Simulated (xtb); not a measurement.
# doublet C2H3AlBrF+: GFN1-xTB

What is the solvation energy at fixed shape (GBSA, cs2) of doublet C2H3AlBrF+ at GFN1-xTB? 

The calculation is run with xtb 6.7.1.

5 further runs of the same task are left out: 5 set aside as unsound or not needed.

### Step 1. The system as given

C2H3AlBrF+ has 8 atoms, charge +1, and is taken as a doublet. As SMILES of the parent species, `[F][AlH]/[CH]=C/Br`. Geometry: optimised at GFN2-xTB. This is one conformer, not always the lowest.

Bond lengths: F1–Al2 1.645 Å, Al2–C3 1.982 Å, C3–C4 1.328 Å, C4–Br5 1.911 Å, Al2–H6 1.519 Å, C3–H7 1.087 Å, C4–H8 1.082 Å. Angles: F1–Al2–C3 118.8°, Al2–C3–C4 116.9°, C3–C4–Br5 124.5°, F1–Al2–H6 116.6°, C3–Al2–H6 124.7°, Al2–C3–H7 124.6°, C4–C3–H7 118.5°, C3–C4–H8 124.1°, Br5–C4–H8 111.4°.

### Step 2. A single-point energy at GFN1-xTB

Input file geo.gen:

```
8 C
 F Al C Br H
   1  1     -2.26200600      0.80918800      0.55856600
   2  2     -0.76757000      0.63000900      1.22209300
   3  3      0.68109100     -0.14845000      0.11512800
   4  3      0.36891100     -0.49150400     -1.12910800
   5  4      1.59254700     -1.25885400     -2.38049800
   6  5     -0.60547200      1.08243700      2.66315800
   7  5      1.69997600     -0.31000800      0.45757600
   8  5     -0.61517800     -0.36991700     -1.56271500
```

Run with:

```sh
xtb --gfn1 --sp --iterations 500 -c 1 -u 1 -- geo.gen > run.log
```

What it wrote:

```text
* xtb version 6.7.1
[...]
[WARNING] Please study the warnings concerning your input carefully
-1- prog_main_parseArguments: The use of '--gfn1' is discouraged, please use '--gfn 1' next time
########################################################################
[...]
          :  # basis functions                  38          :
[...]
          :  # electrons                        27          :
[...]
          :  Hamiltonian                  GFN1-xTB          :
[...]
          :  net charge                          1          :
          :  unpaired electrons                  1          :
[...]
   *** convergence criteria satisfied after 16 iterations ***
[...]
         ::                     SUMMARY                     ::
         :::::::::::::::::::::::::::::::::::::::::::::::::::::
         :: total energy             -15.624757395978 Eh    ::
         :: gradient norm              0.036243553735 Eh/a0 ::
         :: HOMO-LUMO gap              4.220289230974 eV    ::
         ::.................................................::
         :: SCC energy               -15.736164146438 Eh    ::
         :: -> electrostatic           0.133550720318 Eh    ::
         :: repulsion energy           0.114091270151 Eh    ::
         :: dispersion energy         -0.002684519691 Eh    ::
         :: halogen bond corr.         0.000000000000 Eh    ::
         :: add. restraining           0.000000000000 Eh    ::
         :: total charge               1.000000000000 e     ::
         :::::::::::::::::::::::::::::::::::::::::::::::::::::
[...]
        14        1.2375           -0.6603109             -17.9680 (HOMO)
        15                         -0.5052182             -13.7477 (LUMO)
[...]
     #   Z sym  total        # sym  WBO       # sym  WBO       # sym  WBO
 ---------------------------------------------------------------------------
     1   9 F    1.257 --     2 Al   1.148
     2  13 Al   2.824 --     1 F    1.148     6 H    0.760     3 C    0.705
                             4 C    0.108
     3   6 C    3.651 --     4 C    1.861     7 H    0.905     2 Al   0.705
     4   6 C    3.894 --     3 C    1.861     5 Br   0.975     8 H    0.929
                             2 Al   0.108
     5  35 Br   1.132 --     4 C    0.975
     6   1 H    0.870 --     2 Al   0.760
     7   1 H    0.971 --     3 C    0.905
     8   1 H    0.983 --     4 C    0.929
 ---------------------------------------------------------------------------
[...]
          | TOTAL ENERGY              -15.624757395978 Eh   |
          | GRADIENT NORM               0.036243553735 Eh/α |
          | HOMO-LUMO GAP               4.220289230974 eV   |
           -------------------------------------------------
[...]
```

Standard error:

```text
normal termination of xtb
```

Wall time 0.034 s (1 thread of Intel Xeon Platinum 8488C (Sapphire Rapids), shared host).

### Step 3. A single-point energy at GFN1-xTB (GBSA cs2)

Input file xcontrol:

```
$scc
   maxiterations=500
$end
```

geo.gen is that of step 2.

Run with:

```sh
xtb geo.gen --gfn 1 --input xcontrol --chrg 1 --uhf 1 --gbsa cs2 > xtb.out
```

What it wrote, cut to the lines that bear on the results:

```text
* xtb version 6.7.1
[...]
      * Solvation model:               GBSA
        Solvent                        cs2
[...]
        Solvent mass                       7.6130E+01 g/mol
[...]
          :  # basis functions                  38          :
[...]
          :  # electrons                        27          :
[...]
          :  Hamiltonian                  GFN1-xTB          :
[...]
          :  net charge                          1          :
          :  unpaired electrons                  1          :
[...]
   *** convergence criteria satisfied after 15 iterations ***
[...]
         ::                     SUMMARY                     ::
         :::::::::::::::::::::::::::::::::::::::::::::::::::::
         :: total energy             -15.683752687522 Eh    ::
         :: total w/o Gsasa/hb       -15.684260368501 Eh    ::
         :: gradient norm              0.037291053022 Eh/a0 ::
         :: HOMO-LUMO gap              4.231658754053 eV    ::
         ::.................................................::
         :: SCC energy               -15.795159437982 Eh    ::
         :: -> electrostatic           0.141401565013 Eh    ::
         :: -> Gsolv                  -0.060475269371 Eh    ::
         ::    -> Gelec               -0.060982950350 Eh    ::
         ::    -> Gsasa               -0.004877761614 Eh    ::
         ::    -> Ghb                  0.000000000000 Eh    ::
         ::    -> Gshift               0.005385442593 Eh    ::
         :: repulsion energy           0.114091270151 Eh    ::
         :: dispersion energy         -0.002684519691 Eh    ::
         :: halogen bond corr.         0.000000000000 Eh    ::
[...]
        14        1.1862           -0.5508007             -14.9880 (HOMO)
        15                         -0.3952901             -10.7564 (LUMO)
[...]
          | TOTAL ENERGY              -15.683752687522 Eh   |
          | GRADIENT NORM               0.037291053022 Eh/α |
          | HOMO-LUMO GAP               4.231658754053 eV   |
           -------------------------------------------------
[...]
```

Standard error:

```text
normal termination of xtb
```

Wall time 0.034 s (1 thread of Intel Xeon Platinum 8488C (Sapphire Rapids), shared host).

### Step 4. Results

Level: GFN1-xTB.

| quantity | value |
| --- | --- |
| gas phase: total energy | -15.62476 Eh |
| gas phase: HOMO energy (partly filled) | -17.97 eV |
| gas phase: LUMO energy | -13.75 eV |
| gas phase: dispersion energy | -7.05 kJ/mol |
| GBSA, cs2: total energy | -15.68375 Eh |
| GBSA, cs2: HOMO energy (partly filled) | -14.99 eV |
| GBSA, cs2: LUMO energy | -10.76 eV |
| GBSA, cs2: dispersion energy | -7.05 kJ/mol |
| GBSA, cs2: solvent term in the energy | -158.8 kJ/mol |
| energy change from gas to solvent at fixed shape | -1.605 eV |

The solvent model (GBSA, cs2) lowers the energy by 1.61 eV (−155 kJ/mol) at the same shape. Mulliken charges (gas phase) run from -0.27 on F1 to +0.68 on Al2.
